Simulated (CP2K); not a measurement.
# SnH2F (SMILES [F][SnH2]) at GFN2-xTB

Aim: the vertical ionisation energy of SnH2F at GFN2-xTB, from 2 runs. 

The results are computed with CP2K 2026.2.

5 further runs of the same task are left out: 5 set aside as unsound or not needed. Runs told in other sessions of the task aren't counted.

## (1) Starting point

The species is SnH2F (4 atoms), meant as a doublet with charge 0. SMILES: `[F][SnH2]`. The coordinates come from a PBE0-D4/def2-TZVP relaxation.

Bond lengths: F1–Sn2 1.932 Å, Sn2–H3 1.726 Å, Sn2–H4 1.726 Å. Angles: F1–Sn2–H3 103.3°, F1–Sn2–H4 103.3°, H3–Sn2–H4 113.3°.

## (2) A single-point energy at GFN2-xTB

Contents of run.inp:

```
&GLOBAL
  PROJECT_NAME run
  RUN_TYPE ENERGY
  PRINT_LEVEL MEDIUM
&END GLOBAL
&FORCE_EVAL
  METHOD QS
  &DFT
    MULTIPLICITY 2
    SPIN_POLARIZED T
    ! Quickstep
    &QS
      METHOD XTB
      EPS_DEFAULT 1.0E-10
      &XTB
        GFN_TYPE TBLITE
        &TBLITE
          METHOD GFN2
        &END TBLITE
        CHECK_ATOMIC_CHARGES F
      &END XTB
    &END QS
    ! no periodic images
    &POISSON
      PERIODIC NONE
      POISSON_SOLVER ANALYTIC
    &END POISSON
    ! self-consistent field
    &SCF
      SCF_GUESS ATOMIC
      EPS_SCF 1.0E-06
      MAX_SCF 150
      ADDED_MOS 8
      &DIAGONALIZATION
        ALGORITHM STANDARD
      &END DIAGONALIZATION
      &MIXING
        METHOD DIRECT_P_MIXING
        ALPHA 0.4
      &END MIXING
      &SMEAR ON
        METHOD FERMI_DIRAC
        ELECTRONIC_TEMPERATURE [K] 300
        FIXED_MAGNETIC_MOMENT 1.0
      &END SMEAR
    &END SCF
    &PRINT
      &MOMENTS
        PERIODIC F
        REFERENCE COM
        MAX_MOMENT 1
      &END MOMENTS
      &MO ON
        ENERGIES T
        OCCUPATION_NUMBERS T
        NDIGITS 6
        &EACH
          QS_SCF 0
        &END EACH
        ADD_LAST NUMERIC
      &END MO
      &HIRSHFELD OFF
      &END HIRSHFELD
    &END PRINT
  &END DFT
  ! structure
  &SUBSYS
    ! vacuum box
    &CELL
      ABC 18.7 18.5 17.4
      PERIODIC NONE
    &END CELL
    &COORD
      UNIT bohr
      F     -2.9339888    -0.3590480     1.2107475
      Sn     0.0534792    -0.4576917    -0.8849587
      H      2.2376247    -1.9925272     0.9904055
      H      0.7477646     2.6951274    -1.3543667
    &END COORD
    &TOPOLOGY
      &CENTER_COORDINATES
      &END CENTER_COORDINATES
    &END TOPOLOGY
  &END SUBSYS
&END FORCE_EVAL
```

Command:

```sh
OMP_NUM_THREADS=1 cp2k.psmp run.inp > run.out
```

Standard output:

```text
CP2K| version string:                                       CP2K version 2026.2
[...]
 GLOBAL| Method name                                                        CP2K
[...]
 GLOBAL| Run type                                                         ENERGY
[...]
                             - Atoms:                                          4
[...]
                             - Spherical basis functions:                     15
[...]
 Number of electrons:                                                          7
[...]
  *** SCF run converged in    23 steps ***
[...]
  Fermi energy:                                                -0.31273891579861
[...]
 TB_DIPOLE| Moment [Debye]          2.25407508      -0.12269023      -1.67788361
 TB_DIPOLE| Derivative [a.u.]       0.00000000       0.00000000       0.00000000
[...]
 ENERGY| Total FORCE_EVAL ( QS ) energy [hartree]             -7.842104282611771
[...]
```

Wall time 1 s (1 thread of Intel Xeon 6975P-C (Granite Rapids), shared host); peak memory 0.19 GiB.

## (3) The singlet cation, same level

Contents of calc.inp:

```
&FORCE_EVAL
  METHOD QS
  &DFT
    CHARGE 1
    &QS
      METHOD XTB
      EPS_DEFAULT 1.0E-10
      &XTB
        GFN_TYPE TBLITE
        &TBLITE
          METHOD GFN2
        &END TBLITE
        CHECK_ATOMIC_CHARGES F
      &END XTB
    &END QS
    &POISSON
      PERIODIC NONE
      POISSON_SOLVER ANALYTIC
    &END POISSON
    ! self-consistent field
    &SCF
      SCF_GUESS ATOMIC
      EPS_SCF 1.0E-06
      MAX_SCF 150
      ADDED_MOS 8
      &DIAGONALIZATION
        ALGORITHM STANDARD
      &END DIAGONALIZATION
      &MIXING
        METHOD DIRECT_P_MIXING
        ALPHA 0.4
      &END MIXING
    &END SCF
    ! extra output
    &PRINT
      &MOMENTS
        PERIODIC F
        REFERENCE COM
        MAX_MOMENT 1
      &END MOMENTS
      &MO ON
        ENERGIES T
        OCCUPATION_NUMBERS T
        NDIGITS 6
        &EACH
          QS_SCF 0
        &END EACH
        ADD_LAST NUMERIC
      &END MO
      &HIRSHFELD OFF
      &END HIRSHFELD
    &END PRINT
  &END DFT
  &SUBSYS
    &CELL
      ABC 18.7 18.5 17.4
      PERIODIC NONE
    &END CELL
    &COORD
      UNIT bohr
      F     -2.9339888    -0.3590480     1.2107475
      Sn     0.0534792    -0.4576917    -0.8849587
      H      2.2376247    -1.9925272     0.9904055
      H      0.7477646     2.6951274    -1.3543667
    &END COORD
    &TOPOLOGY
      &CENTER_COORDINATES
      &END CENTER_COORDINATES
    &END TOPOLOGY
  &END SUBSYS
&END FORCE_EVAL
&GLOBAL
  PROJECT calc
  RUN_TYPE ENERGY
  PRINT_LEVEL MEDIUM
&END GLOBAL
```

Command:

```sh
OMP_NUM_THREADS=1 cp2k.psmp -i calc.inp -o calc.out
```

Standard output:

```text
CP2K| version string:                                       CP2K version 2026.2
[...]
 GLOBAL| Method name                                                        CP2K
[...]
 GLOBAL| Run type                                                         ENERGY
[...]
                             - Atoms:                                          4
[...]
                             - Spherical basis functions:                     15
[...]
 Number of electrons:                                                         12
[...]
  *** SCF run converged in    54 steps ***
[...]
  Fermi energy:                                                -0.66779942996182
[...]
 TB_DIPOLE| Moment [Debye]          3.75605551       0.99561342      -0.39627958
 TB_DIPOLE| Derivative [a.u.]       0.00000000       0.00000000       0.00000000
[...]
 ENERGY| Total FORCE_EVAL ( QS ) energy [hartree]             -7.333328738657549
[...]
```

Run time: 0.99 s. Hardware: 1 thread of Intel Xeon 6975P-C (Granite Rapids), shared host; peak memory 0.19 GiB.

## (4) What came out

At GFN2-xTB:

| quantity | value |
| --- | --- |
| doublet SnH2F: total energy | -7.84210 Eh |
| doublet SnH2F: dipole moment (from atomic charges alone) | 2.81 D |
| doublet SnH2F: HOMO energy (highest over α and β) | -10.46 eV |
| doublet SnH2F: LUMO energy (lowest over α and β) | -9.89 eV |
| doublet SnH2F: dispersion energy | -3.16 kJ/mol |
| singlet cation: total energy | -7.33333 Eh |
| singlet cation: HOMO energy | -19.45 eV |
| singlet cation: LUMO energy | -17.26 eV |
| singlet cation: HOMO–LUMO gap | 2.20 eV |
| singlet cation: dispersion energy | -1.97 kJ/mol |
| vertical ionisation energy (to the singlet cation) | 13.844 eV |

The vertical ionisation energy comes to 13.84 eV (319 kcal/mol). Only the singlet of the ionised species was computed; a triplet could lie lower. No empirical shift is applied, and without it xTB methods put this difference several eV too high. The dipole (doublet SnH2F) comes from point charges on the atoms alone, without atomic dipoles, so it is partial.
